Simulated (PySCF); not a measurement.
# HF/3-21G run of SrO (SMILES [O][Sr])

Aim: the vertical ionisation energy of SrO at HF/3-21G, from 2 runs. The job is set up through a Python script.

The results are computed with PySCF 2.14.0.

3 further runs of the same task are left out: 3 set aside as unsound or not needed.

## (1) Starting point

The species is SrO (2 atoms), meant as a singlet with charge 0. As SMILES, `[O][Sr]`. The coordinates come from a PBE0-D4/def2-TZVP relaxation.

Bond lengths: O1–Sr2 1.912 Å.

## (2) The energy at HF/3-21G

The input, calc.py:

```python
from pyscf import gto, scf

molecule = gto.Mole()
molecule.atom = '''
O      0.000000     0.000000     0.045510
Sr     0.000000     0.000000     1.957660
'''
molecule.spin = 0
molecule.max_memory = 1860
molecule.verbose = 3
molecule.basis = '3-21g'
molecule.build()

myscf = scf.RHF(molecule)
myscf.conv_tol = 1e-10
myscf.kernel()
if not myscf.converged:
    myscf = myscf.newton().run(myscf.mo_coeff, myscf.mo_occ)

e_final = myscf.e_tot
print('E(%s) = %.9f' % ('HF', e_final))
```

The run is started by

```console
OMP_NUM_THREADS=1 python calc.py
```

Output:

```text
converged SCF energy = -3191.32268660592
E(HF) = -3191.322686606
```

Run time: 0.79 s. Hardware: 1 thread of Arm Neoverse V1, shared host; peak memory 0.12 GiB.

## (3) The doublet cation

The input, calc.py:

```python
from pyscf import gto

mol = gto.Mole()
mol.atom = 'O 0.000000 0.000000 0.045510; Sr -0.000000 -0.000000 1.957660'
mol.spin = 1
mol.verbose = 4
mol.max_memory = 1860
mol.basis = '3-21g'
mol.charge = 1
mol.build()

mf = mol.UHF()
mf.conv_tol = 1e-10
mf.kernel()
if not mf.converged:
    mf = mf.newton().run(mf.mo_coeff, mf.mo_occ)

etot = mf.e_tot
print('Final energy', etot)
```

The run is started by

```console
OMP_NUM_THREADS=1 python calc.py
```

Output:

```text
PySCF version 2.14.0

[INPUT] num. atoms = 2
[INPUT] num. electrons = 45
[INPUT] charge = 1
[INPUT] spin (= nelec alpha-beta = 2S) = 1
[INPUT] symmetry False subgroup None
[INPUT] Mole.unit = angstrom
[INPUT] Symbol           X                Y                Z      unit          X                Y                Z       unit  Magmom
[INPUT]  1 O      0.000000000000   0.000000000000   0.045510000000 AA    0.000000000000   0.000000000000   0.086001435929 Bohr   0.0
[INPUT]  2 Sr     0.000000000000   0.000000000000   1.957660000000 AA    0.000000000000   0.000000000000   3.699441245016 Bohr   0.0

nuclear repulsion = 84.1303622203698
number of shells = 17
number of NR pGTOs = 81
number of NR cGTOs = 35
basis = 3-21g
ecp = {}

******** <class 'pyscf.scf.uhf.UHF'> ********
method = UHF
initial guess = minao
damping factor = 0
level_shift factor = 0
DIIS = <class 'pyscf.scf.diis.CDIIS'>
diis_start_cycle = 1
diis_space = 8
diis_damp = 0
SCF conv_tol = 1e-10
SCF conv_tol_grad = None
SCF max_cycles = 50
direct_scf = True
direct_scf_tol = 1e-13
number electrons alpha = 23  beta = 22
Set gradient conv threshold to 1e-05
init E= -3187.53207901147
[... the frontier-level lines of each cycle are left out ...]

cycle= 1 E= -3191.18214548931  delta_E= -3.65  |g|= 0.388  |ddm|= 1.53
cycle= 2 E= -3191.24620091543  delta_E= -0.0641  |g|= 0.169  |ddm|= 0.471
cycle= 3 E= -3191.2568409935  delta_E= -0.0106  |g|= 0.032  |ddm|= 0.139
cycle= 4 E= -3191.25789572351  delta_E= -0.00105  |g|= 0.00864  |ddm|= 0.0581
cycle= 5 E= -3191.25799519121  delta_E= -9.95e-05  |g|= 0.00206  |ddm|= 0.0208
cycle= 6 E= -3191.25800101228  delta_E= -5.82e-06  |g|= 0.000584  |ddm|= 0.00485
cycle= 7 E= -3191.25800166086  delta_E= -6.49e-07  |g|= 0.000121  |ddm|= 0.00203
cycle= 8 E= -3191.25800168436  delta_E= -2.35e-08  |g|= 2.12e-05  |ddm|= 0.000405
cycle= 9 E= -3191.25800168511  delta_E= -7.49e-10  |g|= 4.51e-06  |ddm|= 7.94e-05
cycle= 10 E= -3191.25800168517  delta_E= -5.37e-11  |g|= 9.56e-07  |ddm|= 2.33e-05
Extra cycle  E= -3191.25800168517  delta_E= 9.09e-13  |g|= 3.23e-07  |ddm|= 1.89e-06
converged SCF energy = -3191.25800168517  <S^2> = 0.75473674  2S+1 = 2.0047311
Final energy -3191.258001685166
```

Wall time 0.89 s (1 thread of Arm Neoverse V1, shared host); peak memory 0.12 GiB.

## (4) What came out

At HF/3-21G:

```
                                                    quantity           value
                                   singlet SrO: total energy  -3191.32269 Eh
                                  singlet SrO: dipole moment          2.23 D
                                    singlet SrO: HOMO energy        -4.86 eV
                                    singlet SrO: LUMO energy         0.00 eV
                                  singlet SrO: HOMO–LUMO gap         4.86 eV
                                doublet cation: total energy  -3191.25800 Eh
          doublet cation: HOMO energy (highest over α and β)       -13.71 eV
           doublet cation: LUMO energy (lowest over α and β)        -5.21 eV
                                        doublet cation: ⟨S²⟩           0.755
vertical ionisation energy (to the doublet cation), in doubt        1.760 eV
```

In words: The vertical ionisation energy comes to 1.76 eV (170 kJ/mol). −ε(HOMO) before ionisation, 4.86 eV, is 3.10 eV above this ionisation energy. This value lies far from the orbital energy or is too small for a neutral ground state: the hole may sit in another orbital, or the first species is not in its lowest state. Relativity is left out (singlet SrO) although the molecule holds a heavy atom. Relativity is left out (doublet cation) although the molecule holds a heavy atom.
